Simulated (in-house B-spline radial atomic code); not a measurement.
# Cr¹⁷⁺: excited configurations

How much energy does it take to promote electrons of Cr¹⁷⁺ to other shells? Each configuration is solved by itself and compared with the reference.

Program: in-house B-spline radial atomic code version 1. Level of theory: Dirac-Hartree-Fock, average of configuration, Fermi nucleus, basis-set limit. These are calculated values, not measurements, unless marked.

## (1) Starting point

- element: chromium (Z = 24)
- charge: +17
- electrons: 7
- configuration: [He] 2s2 2p3
- Hamiltonian: Dirac-Coulomb
- nucleus: Fermi, rms radius 3.645 fm

The outer shells:

[He] 2s2 2p3
```
[He] core
2s [↑↓]
2p [↑ ][↑ ][↑ ]
```

The boxes draw the filling by Hund's rule, which heavy ions in jj coupling don't follow; these runs average over all states of the configuration.

Input settings:

```ini
Z = 24
electrons = 7.0
configuration = [He] 2s2 2p3
hamiltonian = dirac
method = hf
spin_polarised = False
nucleus = fermi
rms_radius = 3.6452
mass_number = 52
atomic_mass = 51.940504714
speed_of_light = 137.035999084
```

This reference run was done before. Its total energy is -841.796030 hartree, and its levels are (the highest eight at most):

```csv
orbital,occupation,energy (eV),<r> (bohr)
1s1/2,2,-6841.84,0.06322
2s1/2,2,-1369.96,0.2752
2p1/2,1,-1299.17,0.2374
2p3/2,2,-1289.05,0.2397
```

## (2) Run with [He] 2s2 2p2 3p1

Changes to the settings of step 1:

```diff
@@ -2,3 +2,3 @@
 electrons = 7.0
-configuration = [He] 2s2 2p3
+configuration = [He] 2s2 2p2 3p1
 hamiltonian = dirac
```

Main fields of the result record, rounded:

```text
status: converged
iterations: 8
energy [hartree]: {"total": -813.939846125, "kinetic": 825.775226178, "nuclear": -1723.87603788, "coulomb": 106.362159857, "exact_exchange": -22.2011942773}
breit [hartree]: {"gaunt": 0.2726061, "retardation": -0.01541494, "frequency_dependence": -0.0002917722}
qed [hartree]: {"self_energy": 0.2581586, "uehling": -0.02096035, "wichmann_kroll": 0.0001096825}
recoil [hartree]: 0.007723912
total_with_corrections [hartree]: -813.437914907
orbitals [hartree, bohr; first row names the columns]:
  - ["name", "occ", "eps", "<r>"]
  - ["1s1/2", 2.0, -254.12802, 0.063146]
  - ["2s1/2", 2.0, -51.670181, 0.27236]
  - ["2p1/2", 0.66667, -49.554996, 0.23193]
  - ["2p3/2", 1.3333, -49.171725, 0.23418]
  - ["3p1/2", 0.33333, -19.646078, 0.63885]
  - ["3p3/2", 0.66667, -19.552219, 0.6423]
sum_r [bohr^k]: {"-1": 71.82828, "1": 1.779025, "2": 0.7866336}
energy_minus_base [hartree]: 27.8561842
energy_minus_base_with_corrections [hartree]: 27.8411122
```

Wall time 0.26 s (1 thread, shared host).

energy_minus_base is the energy less that of the reference run.

## (3) Run with [He] 2s2 2p2 5g1

Changes to the settings of step 2:

```diff
@@ -2,3 +2,3 @@
 electrons = 7.0
-configuration = [He] 2s2 2p2 3p1
+configuration = [He] 2s2 2p2 5g1
 hamiltonian = dirac
```

Results of the run:

```text
status: converged
iterations: 7
energy [hartree]: {"total": -800.842367013, "kinetic": 812.563122674, "nuclear": -1690.66269355, "coulomb": 99.2766566282, "exact_exchange": -22.0194527671}
breit [hartree]: {"gaunt": 0.2660691, "retardation": -0.01404178, "frequency_dependence": -0.0002583816}
qed [hartree]: {"self_energy": 0.2583193, "uehling": -0.02097989, "wichmann_kroll": 0.0001097829}
recoil [hartree]: 0.00770565
total_with_corrections [hartree]: -800.345443217
orbitals [hartree, bohr; first row names the columns]:
  - ["name", "occ", "eps", "<r>"]
  - ["1s1/2", 2.0, -255.46586, 0.063126]
  - ["2s1/2", 2.0, -52.712962, 0.2715]
  - ["2p1/2", 0.66667, -50.630087, 0.23277]
  - ["2p3/2", 1.3333, -50.244062, 0.23502]
  - ["5g7/2", 0.44444, -6.4826583, 1.5266]
  - ["5g9/2", 0.55556, -6.4815389, 1.527]
sum_r [bohr^k]: {"-1": 70.44439, "1": 2.664635, "2": 2.859524}
energy_minus_base [hartree]: 40.9536633
energy_minus_base_with_corrections [hartree]: 40.9335839
```

Wall time 0.57 s (1 thread, shared host).

## (4) Configuration [He] 2s1 2p3 5d1

Changes to the settings of step 3:

```diff
@@ -2,3 +2,3 @@
 electrons = 7.0
-configuration = [He] 2s2 2p2 5g1
+configuration = [He] 2s1 2p3 5d1
 hamiltonian = dirac
```

Results of the run:

```text
status: converged
iterations: 7
energy [hartree]: {"total": -798.084852923, "kinetic": 809.160642816, "nuclear": -1686.56653752, "coulomb": 99.3928022321, "exact_exchange": -20.0717604487}
breit [hartree]: {"gaunt": 0.272931, "retardation": -0.01735699, "frequency_dependence": -0.0004345526}
qed [hartree]: {"self_energy": 0.2453411, "uehling": -0.01996484, "wichmann_kroll": 0.0001044891}
recoil [hartree]: 0.007301537
total_with_corrections [hartree]: -797.596931251
orbitals [hartree, bohr; first row names the columns]:
  - ["name", "occ", "eps", "<r>"]
  - ["1s1/2", 2.0, -254.84332, 0.063216]
  - ["2s1/2", 1.0, -52.866207, 0.27177]
  - ["2p1/2", 1.0, -50.130618, 0.23384]
  - ["2p3/2", 2.0, -49.74538, 0.23613]
  - ["5d3/2", 0.4, -6.5923742, 1.8803]
  - ["5d5/2", 0.6, -6.5877304, 1.8819]
sum_r [bohr^k]: {"-1": 70.27371, "1": 2.985544, "2": 4.315594}
energy_minus_base [hartree]: 43.7111774
energy_minus_base_with_corrections [hartree]: 43.6820959
```

It took 0.62 s on 1 thread, shared host.

## (5) Run with [He] 2s2 2p2 6g1

Changes to the settings of step 4:

```diff
@@ -2,3 +2,3 @@
 electrons = 7.0
-configuration = [He] 2s1 2p3 5d1
+configuration = [He] 2s2 2p2 6g1
 hamiltonian = dirac
```

Results of the run:

```text
status: converged
iterations: 7
energy [hartree]: {"total": -798.862006359, "kinetic": 810.58204872, "nuclear": -1685.38076473, "coulomb": 97.9561576841, "exact_exchange": -22.0194480296}
breit [hartree]: {"gaunt": 0.2660691, "retardation": -0.01404178, "frequency_dependence": -0.0002583817}
qed [hartree]: {"self_energy": 0.2583193, "uehling": -0.02097989, "wichmann_kroll": 0.0001097829}
recoil [hartree]: 0.007684734
total_with_corrections [hartree]: -798.365103474
orbitals [hartree, bohr; first row names the columns]:
  - ["name", "occ", "eps", "<r>"]
  - ["1s1/2", 2.0, -255.68595, 0.063126]
  - ["2s1/2", 2.0, -52.933045, 0.2715]
  - ["2p1/2", 0.66667, -50.850169, 0.23277]
  - ["2p3/2", 1.3333, -50.464145, 0.23502]
  - ["6g7/2", 0.44444, -4.5020359, 2.4427]
  - ["6g9/2", 0.55556, -4.5013877, 2.4431]
sum_r [bohr^k]: {"-1": 70.22431, "1": 3.58073, "2": 7.03081}
energy_minus_base [hartree]: 42.934024
energy_minus_base_with_corrections [hartree]: 42.9139237
```

Run time: 0.66 s. Hardware: 1 thread, shared host.

## (6) Configuration [He] 2s1 2p3 6g1

Changes to the settings of step 5:

```diff
@@ -2,3 +2,3 @@
 electrons = 7.0
-configuration = [He] 2s2 2p2 6g1
+configuration = [He] 2s1 2p3 6g1
 hamiltonian = dirac
```

Results of the run:

```text
status: converged
iterations: 7
energy [hartree]: {"total": -795.996965821, "kinetic": 807.064738732, "nuclear": -1681.09127777, "coulomb": 98.0689359161, "exact_exchange": -20.0393627009}
breit [hartree]: {"gaunt": 0.2726487, "retardation": -0.01728249, "frequency_dependence": -0.0004353055}
qed [hartree]: {"self_energy": 0.2453525, "uehling": -0.01996589, "wichmann_kroll": 0.0001044946}
recoil [hartree]: 0.007288006
total_with_corrections [hartree]: -795.509255867
orbitals [hartree, bohr; first row names the columns]:
  - ["name", "occ", "eps", "<r>"]
  - ["1s1/2", 2.0, -255.07291, 0.063216]
  - ["2s1/2", 1.0, -53.069927, 0.27164]
  - ["2p1/2", 1.0, -50.340421, 0.23371]
  - ["2p3/2", 2.0, -49.954792, 0.23599]
  - ["6g7/2", 0.44444, -4.5020008, 2.4427]
  - ["6g9/2", 0.55556, -4.5013533, 2.4432]
sum_r [bohr^k]: {"-1": 70.04558, "1": 3.546727, "2": 7.012911}
energy_minus_base [hartree]: 45.7990645
energy_minus_base_with_corrections [hartree]: 45.7697713
```

It took 0.65 s on 1 thread, shared host.

## (7) Energies above the reference

| net move | configuration | energy above the reference (eV) | with Breit, QED, recoil (eV) | largest <r> (bohr) |
| --- | --- | --- | --- | --- |
| 2p → 3p | [He] 2s2 2p2 3p1 | 758.01 | 757.60 | 0.642 |
| 2p → 5g | [He] 2s2 2p2 5g1 | 1114.41 | 1113.86 | 1.53 |
| 2p → 6g | [He] 2s2 2p2 6g1 | 1168.29 | 1167.75 | 2.44 |
| 2s → 5d | [He] 2s1 2p3 5d1 | 1189.44 | 1188.65 | 1.88 |
| 2s → 6g | [He] 2s1 2p3 6g1 | 1246.26 | 1245.46 | 2.44 |

Quantum defects of the promoted electron, δ = n − ζ/√(−2ε) with ζ = 18 and ε its orbital energy in hartree:

| promotion | δ |
| --- | --- |
| 2p → 3p | 0.124 |
| 2p → 5g | 0.001 |
| 2p → 6g | 0.001 |
| 2s → 5d | 0.042 |
| 2s → 6g | 0.001 |

The lowest of them is 2p → 3p at 758.01 eV and the highest 2s → 6g at 1246.26 eV. Two partly filled shells share a symmetry and can mix in the average, which may lower the energy, for: 2p → 3p. These are averages over configurations, without correlation, not spectroscopic levels.
